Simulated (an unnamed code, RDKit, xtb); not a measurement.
**C4H7ClOS: which of the isomers drawn lies lowest?**

Which of a sample of isomers of C4H7ClOS is the most stable in the gas at 298.15 K, and what are its properties? The sample is small against all isomers, and the most stable one of this formula need not be in it.

The funnel: GFN2-xTB relaxations, single points with a density functional, relaxations at B3LYP-D3(BJ)/def2-SVP, harmonic vibrations (at GFN2-xTB), and a last energy at a higher level. All values are calculated.

## (1) Drawing up candidates

Isomers were taken from a list of plausible structures; this is a sample, not all of them. That gives 9 candidates.

```
label               SMILES     spin
 c069          CSCO/C=C\Cl  singlet
 c152          CCOC(=S)CCl  singlet
 c158          CC(=S)OCCCl  singlet
 c190  C/C=C(\Cl)[S@](C)=O  singlet
 c437        CO/C=C(\Cl)SC  singlet
 c497    CC[S@](=O)/C=C\Cl  singlet
 c601        CS/C(Cl)=C\CO  singlet
 c777          OCCC(=S)CCl  singlet
 c797    C=C(Cl)[S@](=O)CC  singlet
```

Candidates are built by distance geometry, with a force field where one applies, in up to four conformers (letters a to d).

## (2) First filter: tight binding

All 28 starts are relaxed the same way. One of them, c601b (taken from a list of plausible isomers, embedded by distance geometry and MMFF94), in full:

start.xyz reads:

```xyz
14
c601b
C     -1.865398    -2.063647    -1.616378
C     -0.903720    -1.313346     0.835367
C     -0.890962    -0.181233     1.600484
C     -0.467190     1.169060     1.281798
Cl    -1.434471    -2.778341     1.525350
O     -1.535996     2.095057     1.567049
S     -0.411678    -1.274149    -0.827102
H     -1.767485    -1.942287    -2.694465
H     -2.759230    -1.514400    -1.330706
H     -1.926555    -3.111020    -1.339957
H     -1.183536    -0.304839     2.692996
H     -0.201355     1.364137     0.194383
H      0.448727     1.461459     1.842029
H     -2.210265     1.890056     0.954247
```

The run is started by

```
$ xtb start.xyz --gfn 2 --opt
```

Log (excerpt; [...] marks lines left out):

```text
* xtb version 6.7.1
[...]
          :  # basis functions                  47          :
[...]
          :  # electrons                        42          :
[...]
          :  Hamiltonian                  GFN2-xTB          :
[...]
          :  net charge                          0          :
          :  unpaired electrons                  0          :
[...]
   *** convergence criteria satisfied after 14 iterations ***
[...]
   *** GEOMETRY OPTIMIZATION CONVERGED AFTER 23 ITERATIONS ***
[...]
   *** convergence criteria satisfied after 3 iterations ***
[...]
         ::                     SUMMARY                     ::
         :::::::::::::::::::::::::::::::::::::::::::::::::::::
         :: total energy             -23.955419873074 Eh    ::
         :: gradient norm              0.000599933738 Eh/a0 ::
         :: HOMO-LUMO gap              3.669960653469 eV    ::
         ::.................................................::
         :: SCC energy               -24.170631230497 Eh    ::
         :: -> isotropic ES            0.028350916148 Eh    ::
         :: -> anisotropic ES          0.000765867913 Eh    ::
         :: -> anisotropic XC          0.007126065800 Eh    ::
         :: -> dispersion             -0.010579269377 Eh    ::
         :: repulsion energy           0.215211357422 Eh    ::
         :: add. restraining           0.000000000000 Eh    ::
         :: total charge               0.000000000000 e     ::
         :::::::::::::::::::::::::::::::::::::::::::::::::::::
[...]
        21        2.0000           -0.3764075             -10.2426 (HOMO)
        22                         -0.2415389              -6.5726 (LUMO)
[...]
     #   Z          covCN         q      C6AA      α(0)
     1   6          3.745    -0.054    21.611     6.631
     2   6          2.848     0.107    25.633     8.298
     3   6          2.986    -0.079    29.967     8.980
     4   6          3.679     0.080    19.448     6.317
     5  17          1.045    -0.166   104.361    15.629
     6   8          1.656    -0.428    21.398     6.245
     7  16          2.095    -0.137   146.806    20.393
     8   1          0.925     0.069     2.096     2.264
     9   1          0.925     0.065     2.137     2.286
    10   1          0.925     0.070     2.088     2.260
    11   1          0.926     0.071     2.069     2.249
    12   1          0.923     0.041     2.442     2.444
    13   1          0.924     0.069     2.098     2.265
    14   1          0.805     0.291     0.749     1.360
[...]
     #   Z sym  total        # sym  WBO       # sym  WBO       # sym  WBO
 ---------------------------------------------------------------------------
     1   6      3.970 --     7      1.005     9      0.982    10      0.980
                             8      0.977
     2   6      3.895 --     3      1.798     7      1.053     5      0.973
     3   6      3.981 --     2      1.798     4      1.010    11      0.955
                             7      0.109
     4   6      3.960 --     3      1.010     6      1.001    12      0.956
                            13      0.950
     5  17      1.127 --     2      0.973
     6   8      1.972 --     4      1.001    14      0.902
     7  16      2.289 --     2      1.053     1      1.005     3      0.109
     8   1      0.995 --     1      0.977
     9   1      0.996 --     1      0.982
    10   1      0.995 --     1      0.980
[...]
molecular dipole:
                 x           y           z       tot (Debye)
 q only:       -0.316      -0.045      -0.668
   full:       -0.690      -0.574      -0.473       2.578
molecular quadrupole (traceless):
[...]
          | TOTAL ENERGY              -23.955419873074 Eh   |
          | GRADIENT NORM               0.000599933738 Eh/α |
          | HOMO-LUMO GAP               3.669960653469 eV   |
           -------------------------------------------------
[...]
```

## (3) What the search left

28 of the 28 relaxations converged. 28 distinct structures remain, the lowest 22 here:

```
label  start         SMILES after     spin  energy (kcal/mol)
c158d  drawn          CC(=S)OCCCl  singlet                0.0
c152b  drawn          CCOC(=S)CCl  singlet                0.9
c158a  drawn          CC(=S)OCCCl  singlet                5.0
c158c  drawn          CC(=S)OCCCl  singlet                5.3
c152a  drawn          CCOC(=S)CCl  singlet                5.8
c158b  drawn          CC(=S)OCCCl  singlet                6.1
c777d  drawn          OCCC(=S)CCl  singlet               13.9
c777a  drawn          OCCC(=S)CCl  singlet               14.8
c777c  drawn          OCCC(=S)CCl  singlet               16.1
c777b  drawn          OCCC(=S)CCl  singlet               16.4
c437a  drawn        CO/C=C(\Cl)SC  singlet               17.8
c437b  drawn        CO/C=C(\Cl)SC  singlet               18.0
c069b  drawn          CSCO/C=C\Cl  singlet               18.4
c069c  drawn          CSCO/C=C\Cl  singlet               18.4
c601b  drawn        CS/C(Cl)=C\CO  singlet               19.2
c601a  drawn        CS/C(Cl)=C\CO  singlet               20.8
c069a  drawn          CSCO/C=C\Cl  singlet               21.1
c069d  drawn          CSCO/C=C\Cl  singlet               21.9
c190a  drawn  C/C=C(\Cl)[S@](C)=O  singlet               23.0
c190b  drawn  C/C=C(\Cl)[S@](C)=O  singlet               25.5
c797b  drawn    C=C(Cl)[S@](=O)CC  singlet               26.1
c797a  drawn    C=C(Cl)[S@](=O)CC  singlet               27.0
```

## (4) Second filter: single points

A choice of the minima (the low ones first, few conformers of a pattern, up to a cap) and the lowest that fell apart get a single point at r2SCAN-D4/def2-SVP on the tight-binding geometry, and one at HF/STO-3G for comparison. The lowest singlets are also tried as triplets at the same geometry (label ending in t). Within 30 kcal/mol but not screened, among others: c158c, c158b, c777c, c777b, c069a, c069d, c797c, c797d, c497a, c497b. The first, c158d:

input.yaml reads:

```yaml
crystal:
  periodic: [false, false, false]
  atoms:
    - {symbol: C, position_ang: [0.412908, -1.308506, 2.353101]}
    - {symbol: C, position_ang: [0.144898, -0.304567, 1.281644]}
    - {symbol: C, position_ang: [-1.489087, 0.586357, -0.160546]}
    - {symbol: C, position_ang: [-2.933735, 0.318593, -0.533715]}
    - {symbol: Cl, position_ang: [-3.085472, -1.257420, -1.354326]}
    - {symbol: O, position_ang: [-1.112351, -0.320111, 0.861360]}
    - {symbol: S, position_ang: [1.276691, 0.719798, 0.711527]}
    - {symbol: H, position_ang: [0.099847, -0.901362, 3.315027]}
    - {symbol: H, position_ang: [-0.158013, -2.215690, 2.167438]}
    - {symbol: H, position_ang: [1.475182, -1.528106, 2.399432]}
    - {symbol: H, position_ang: [-1.379356, 1.615668, 0.207102]}
    - {symbol: H, position_ang: [-0.824345, 0.460719, -1.023901]}
    - {symbol: H, position_ang: [-3.295673, 1.080609, -1.221950]}
    - {symbol: H, position_ang: [-3.558501, 0.277975, 0.357531]}
basis:
  gaussian: {orbitals: def2-SVP}
hamiltonian: {xc: {name: r2SCAN}, dispersion: d4}
scf: {lower_state_search: off}
```

The run is started by

```
$ dft run input.yaml --threads 4 --pin off --max-ram 7830MiB --events-out events.jsonl --progress --plain --runs-dir runs
```

Log (excerpt; [...] marks lines left out):

```text
Warning: RAYON_NUM_THREADS=4 ignored (pool sized by the plan → 4); use --threads N
Functional definition: r2SCAN
  name "r2SCAN"
[...]
1581 factors; their error is unknown
[...]
mean field -29649.99920979 eV, -1089.6173734685 hartree, gradient 3.8e-6 eV, S^2 0.000000; 0 other end points of the search recorded, 0 dependent functions left out
reference -29649.99921996 eV, -1089.6173738421 hartree; 36, 36 occupied and 105, 105 virtual orbitals, 1581 factors
Total energy: -29650.09309196 eV, -1089.6208235748 hartree
Checks for a lower state left out: stability, starts, cluster_reference, orbital_swaps, neighbouring_geometries, increment
```

Run time: 1.9 s. Hardware: 4 threads of Arm Neoverse V2, shared host; peak memory 0.19 GiB.

Relative energies in kcal/mol, each column from its lowest structure that stays in one piece:

```
 label               SMILES     spin  GFN2-xTB  HF/STO-3G  r2SCAN-D4/def2-SVP
 c158d          CC(=S)OCCCl  singlet       0.0        0.0                 0.0
 c152b          CCOC(=S)CCl  singlet       0.9        0.1                 2.5
 c158a          CC(=S)OCCCl  singlet       5.0        5.0                 8.2
 c152a          CCOC(=S)CCl  singlet       5.8        6.9                 9.8
 c777d          OCCC(=S)CCl  singlet      13.9       18.8                12.8
 c777a          OCCC(=S)CCl  singlet      14.8       17.7                13.6
 c601b        CS/C(Cl)=C\CO  singlet      19.2       14.7                20.1
 c601a        CS/C(Cl)=C\CO  singlet      20.8       15.1                21.6
 c069c          CSCO/C=C\Cl  singlet      18.4       11.7                24.2
 c069b          CSCO/C=C\Cl  singlet      18.4       11.8                24.2
 c437a        CO/C=C(\Cl)SC  singlet      17.8        8.3                24.6
 c437b        CO/C=C(\Cl)SC  singlet      18.0       11.6                25.9
 c190a  C/C=C(\Cl)[S@](C)=O  singlet      23.0      116.4                42.2
 c797b    C=C(Cl)[S@](=O)CC  singlet      26.1      120.2                44.0
 c797a    C=C(Cl)[S@](=O)CC  singlet      27.0      120.5                45.4
 c190b  C/C=C(\Cl)[S@](C)=O  singlet      25.5      121.0                45.5
c152bt          CCOC(=S)CCl  triplet         –          –                68.1
c158dt          CC(=S)OCCCl  triplet         –          –                72.2
```


## (5) Refinement at B3LYP-D3(BJ)/def2-SVP

3 candidates are relaxed at B3LYP-D3(BJ)/def2-SVP (chosen among the lowest in one piece, one conformer a pattern). The first, c158d:

input.yaml, as its differences from that of step 4:

```diff
@@ -19,3 +19,4 @@
   gaussian: {orbitals: def2-SVP}
-hamiltonian: {xc: {name: r2SCAN}, dispersion: d4}
-scf: {lower_state_search: off}
+hamiltonian: {xc: {name: B3LYP}, dispersion: d3bj}
+scf: {lower_state_search: "off"}
+relax: {f_tol: 0.006}
```

The run is started by

```
$ dft run input.yaml --threads 4 --pin off --max-ram 7830MiB --events-out events.jsonl --progress --plain --runs-dir runs
```

Log (excerpt; [...] marks lines left out):

```text
Warning: RAYON_NUM_THREADS=4 ignored (pool sized by the plan → 4); use --threads N
[...]
Functional definition: B3LYP
  name "B3LYP"
[...]
1535 factors; integrals over basis functions are off by at most 3.1e-4 eV
[...]
mean field -29655.88517664 eV, -1089.8336787604 hartree, gradient 6.2e-6 eV, S^2 0.000000; 0 other end points of the search recorded, 0 dependent functions left out
[...]
reference -29655.88545942 eV, -1089.8336891526 hartree; 36, 36 occupied and 105, 105 virtual orbitals, 1535 factors
relax step   1: F+E_penalty+E_count = -29656.50518296 eV  Δ(F+E_penalty+E_count) = +0.000e0 eV  max|allowed force component| = 5.916e-1 eV/Å  Δτ_max = 0.0000 Å  (16 SCF iters, accepted)
[...]
relax step   5: F+E_penalty+E_count = -29656.55785386 eV  Δ(F+E_penalty+E_count) = -4.262e-4 eV  max|allowed force component| = 2.005e-1 eV/Å  Δτ_max = 0.0638 Å  (21 SCF iters, accepted)
[...]
Atom 5 at    -1.065788    -0.285635     0.853906 Å, force     0.002889     0.002093     0.000502 eV/Å
Atom 6 at     1.378375     0.702952     0.672991 Å, force     0.000326    -0.000168     0.000502 eV/Å
Atom 7 at    -0.261403    -1.087995     3.188282 Å, force     0.002497    -0.001101    -0.003693 eV/Å
Atom 8 at     0.100483    -2.305005     1.952219 Å, force     0.001656     0.005499     0.001142 eV/Å
Atom 9 at     1.442367    -1.339111     2.667798 Å, force    -0.003256     0.000303    -0.000888 eV/Å
Atom 10 at    -1.341739     1.640938     0.142547 Å, force    -0.000912    -0.000383    -0.000539 eV/Å
Atom 11 at    -0.843479     0.445605    -1.073395 Å, force    -0.000362    -0.000463     0.000790 eV/Å
Atom 12 at    -3.304215     1.057382    -1.214022 Å, force     0.000095     0.000131     0.000114 eV/Å
Atom 13 at    -3.540072     0.387918     0.429440 Å, force     0.000390     0.000183    -0.000331 eV/Å
Dipole moment:    -0.337955     0.136268     0.181932 e Å
Checks for a lower state left out: stability, starts, cluster_reference, orbital_swaps, neighbouring_geometries, increment
```

It took 39 s on 4 threads of Arm Neoverse V2, shared host; peak memory 0.37 GiB.

Energy change by step (eV): 0.0000, -0.0468, -0.0512, -0.0522, -0.0527, -0.0539, -0.0553, -0.0532, -0.0558, -0.0566, -0.0555, -0.0570, -0.0572, -0.0573, -0.0575, -0.0576, -0.0569, -0.0576.

After the run. Bond lengths: C1–C2 1.502 Å, C3–C4 1.509 Å, C4–Cl5 1.803 Å, C2–O6 1.335 Å, C3–O6 1.425 Å, C2–S7 1.641 Å, C1–H8 1.103 Å, C1–H9 1.103 Å, C1–H10 1.095 Å, C3–H11 1.104 Å, C3–H12 1.101 Å, C4–H13 1.098 Å, C4–H14 1.098 Å. Some angles: C1–C2–O6 109.9°, C1–C2–S7 125.2°, O6–C2–S7 124.9°, C3–C4–Cl5 112.0°, C4–C3–O6 108.2°, C2–O6–C3 119.8°, C2–C1–H8 109.6°, C2–C1–H9 109.4°, C2–C1–H10 110.8°, C3–C4–H13 109.7°.

## (6) Ranking at B3LYP-D3(BJ)/def2-SVP

```
label     spin  r2SCAN-D4/def2-SVP (kcal/mol)  B3LYP-D3(BJ)/def2-SVP, relaxed (kcal/mol)  time
c158d  singlet                            0.0                                        0.0  39 s
c152b  singlet                            2.5                                        1.9  34 s
c777d  singlet                           12.8                                       11.6  20 s
```

c158d: Bond lengths: C1–C2 1.502 Å, C3–C4 1.509 Å, C4–Cl5 1.803 Å, C2–O6 1.335 Å, C3–O6 1.425 Å, C2–S7 1.641 Å, C1–H8 1.103 Å, C1–H9 1.103 Å, C1–H10 1.095 Å, C3–H11 1.104 Å, C3–H12 1.101 Å, C4–H13 1.098 Å, C4–H14 1.098 Å. Some angles: C1–C2–O6 109.9°, C1–C2–S7 125.2°, O6–C2–S7 124.9°, C3–C4–Cl5 112.0°, C4–C3–O6 108.2°, C2–O6–C3 119.8°, C2–C1–H8 109.6°, C2–C1–H9 109.4°, C2–C1–H10 110.8°, C3–C4–H13 109.7°.

c152b: Bond lengths: C1–C2 1.512 Å, C3–C4 1.510 Å, C4–Cl5 1.807 Å, C2–O6 1.437 Å, C3–O6 1.323 Å, C3–S7 1.640 Å, C1–H8 1.101 Å, C1–H9 1.100 Å, C1–H10 1.101 Å, C2–H11 1.102 Å, C2–H12 1.102 Å, C4–H13 1.100 Å, C4–H14 1.094 Å. Some angles: C1–C2–O6 107.7°, C3–C4–Cl5 111.9°, C4–C3–O6 110.9°, C4–C3–S7 122.7°, O6–C3–S7 126.4°, C2–O6–C3 120.1°, C1–C2–H11 112.7°, C1–C2–H12 112.7°, O6–C2–H11 108.4°, O6–C2–H12 108.3°.

c777d: Bond lengths: C1–C2 1.537 Å, C2–C3 1.507 Å, C3–C4 1.506 Å, C4–Cl5 1.816 Å, C1–O6 1.412 Å, C3–S7 1.631 Å, O6–H8 0.967 Å, C1–H9 1.108 Å, C1–H10 1.100 Å, C2–H11 1.100 Å, C2–H12 1.105 Å, C4–H13 1.101 Å, C4–H14 1.095 Å. Some angles: C1–C2–C3 112.7°, C2–C1–O6 112.8°, C2–C3–C4 117.4°, C2–C3–S7 122.9°, C4–C3–S7 119.5°, C3–C4–Cl5 113.2°, C1–C2–H11 111.2°, C1–C2–H12 108.3°, C3–C2–H11 108.4°, C3–C2–H12 108.5°.

## (7) Vibrations and thermal terms

The lowest few in one piece go on as finalists. In this search the thermal terms come from GFN2-xTB at its own nearest minimum. The first, c158d:

start.xyz reads:

```xyz
14
c158d
C      0.399495    -1.315219     2.335180
C      0.205637    -0.283917     1.260354
C     -1.478732     0.596040    -0.186735
C     -2.932956     0.325777    -0.483828
Cl    -3.184979    -1.315775    -1.185013
O     -1.065788    -0.285635     0.853906
S      1.378375     0.702952     0.672991
H     -0.261403    -1.087995     3.188282
H      0.100483    -2.305005     1.952219
H      1.442367    -1.339111     2.667798
H     -1.341739     1.640938     0.142547
H     -0.843479     0.445605    -1.073395
H     -3.304215     1.057382    -1.214022
H     -3.540072     0.387918     0.429440
```

The run is started by

```
$ xtb start.xyz --gfn 2 --ohess tight
```

Log (excerpt; [...] marks lines left out):

```text
* xtb version 6.7.1
[...]
          :  # basis functions                  47          :
[...]
          :  # electrons                        42          :
[...]
          :  Hamiltonian                  GFN2-xTB          :
[...]
          :  net charge                          0          :
          :  unpaired electrons                  0          :
[...]
   *** convergence criteria satisfied after 13 iterations ***
[...]
   *** GEOMETRY OPTIMIZATION CONVERGED AFTER 10 ITERATIONS ***
[...]
   *** convergence criteria satisfied after 3 iterations ***
[...]
         ::                     SUMMARY                     ::
         :::::::::::::::::::::::::::::::::::::::::::::::::::::
         :: total energy             -23.986064630094 Eh    ::
         :: gradient norm              0.000276010087 Eh/a0 ::
         :: HOMO-LUMO gap              2.222295646820 eV    ::
         ::.................................................::
         :: SCC energy               -24.186743669601 Eh    ::
         :: -> isotropic ES            0.026300558083 Eh    ::
         :: -> anisotropic ES          0.000692850316 Eh    ::
         :: -> anisotropic XC          0.007844740202 Eh    ::
         :: -> dispersion             -0.009802910233 Eh    ::
         :: repulsion energy           0.200679039507 Eh    ::
         :: add. restraining           0.000000000000 Eh    ::
         :: total charge               0.000000000000 e     ::
         :::::::::::::::::::::::::::::::::::::::::::::::::::::
[...]
        21        2.0000           -0.3655072              -9.9460 (HOMO)
        22                         -0.2838391              -7.7237 (LUMO)
[...]
molecular dipole:
                 x           y           z       tot (Debye)
 q only:       -0.770       0.165       0.546
   full:       -0.911       0.068       0.616       2.802
molecular quadrupole (traceless):
[...]
          | TOTAL ENERGY              -23.986064630117 Eh   |
          | TOTAL ENTHALPY            -23.873079740257 Eh   |
          | TOTAL FREE ENERGY         -23.918414261438 Eh   |
          | GRADIENT NORM               0.000275126307 Eh/α |
[...]
```

## (8) Zero-point energy and free-energy terms

As xtb prints them, at 298.15 K, with its own treatment of low modes:

```
label       SMILES     spin  lowest mode (cm⁻¹)  zero-point (kcal/mol)  G − E (kcal/mol)
c158d  CC(=S)OCCCl  singlet                   9                   64.7              42.5
c152b  CCOC(=S)CCl  singlet                  23                   65.1              43.2
c777d  OCCC(=S)CCl  singlet                  36                   65.0              43.3
```

## (9) The final energy

Single points at CCSD(T)/def2-SVP + MP2/def2-TZVPP - MP2/def2-SVP on the refined geometries decide the order.

c158d, CCSD(T)/def2-SVP:

input.yaml reads:

```yaml
crystal:
  periodic: [false, false, false]
  atoms:
    - {symbol: C, position_ang: [0.399495, -1.315219, 2.335180]}
    - {symbol: C, position_ang: [0.205637, -0.283917, 1.260354]}
    - {symbol: C, position_ang: [-1.478732, 0.596040, -0.186735]}
    - {symbol: C, position_ang: [-2.932956, 0.325777, -0.483828]}
    - {symbol: Cl, position_ang: [-3.184979, -1.315775, -1.185013]}
    - {symbol: O, position_ang: [-1.065788, -0.285635, 0.853906]}
    - {symbol: S, position_ang: [1.378375, 0.702952, 0.672991]}
    - {symbol: H, position_ang: [-0.261403, -1.087995, 3.188282]}
    - {symbol: H, position_ang: [0.100483, -2.305005, 1.952219]}
    - {symbol: H, position_ang: [1.442367, -1.339111, 2.667798]}
    - {symbol: H, position_ang: [-1.341739, 1.640938, 0.142547]}
    - {symbol: H, position_ang: [-0.843479, 0.445605, -1.073395]}
    - {symbol: H, position_ang: [-3.304215, 1.057382, -1.214022]}
    - {symbol: H, position_ang: [-3.540072, 0.387918, 0.429440]}
basis:
  gaussian:
    orbitals: def2-SVP
correlation:
  method: ccsd_t
  frozen_orbitals: {H: 0, C: 1, O: 1, S: 5, Cl: 5}
```

The run is started by

```
$ dft run input.yaml --threads 4 --pin off --max-ram 7830MiB --events-out events.jsonl --progress --plain --runs-dir runs
```

Log (excerpt; [...] marks lines left out):

```text
Warning: RAYON_NUM_THREADS=4 ignored (pool sized by the plan → 4); use --threads N
Functional definition: HF
  name "HF"
[...]
1399 factors; integrals over basis functions are off by at most 1.5e-3 eV
[...]
mean field -29578.30919341 eV, -1086.9828139598 hartree, gradient 1.8e-6 eV, S^2 0.000000; 0 other end points of the search recorded, 0 dependent functions left out
15 core orbitals not correlated: weight in the atoms' cores, before any rotation towards them, 1.000 or more for the frozen orbitals, at most 0.000 for the correlated occupied ones
reference -29578.30919341 eV, -1086.9828139598 hartree; 21, 21 occupied and 105, 105 virtual orbitals, 1399 factors
second order -27.14563139 eV of doubles, -0.00000000 eV of singles
cycle   1  -28.02870578 eV  change   -8.8e-1 eV  update   1.3e-1
[...]
cycle  10  -28.96929083 eV  change    1.2e-5 eV  update   3.0e-5
perturbative correction -0.96461598 eV, -0.0354489835 hartree
Total energy: -29608.24310023 eV, -1088.0828647453 hartree
```

It took 26 s on 4 threads of Arm Neoverse V2, shared host; peak memory 1.1 GiB.

(Part 1 of 2 ends here.)
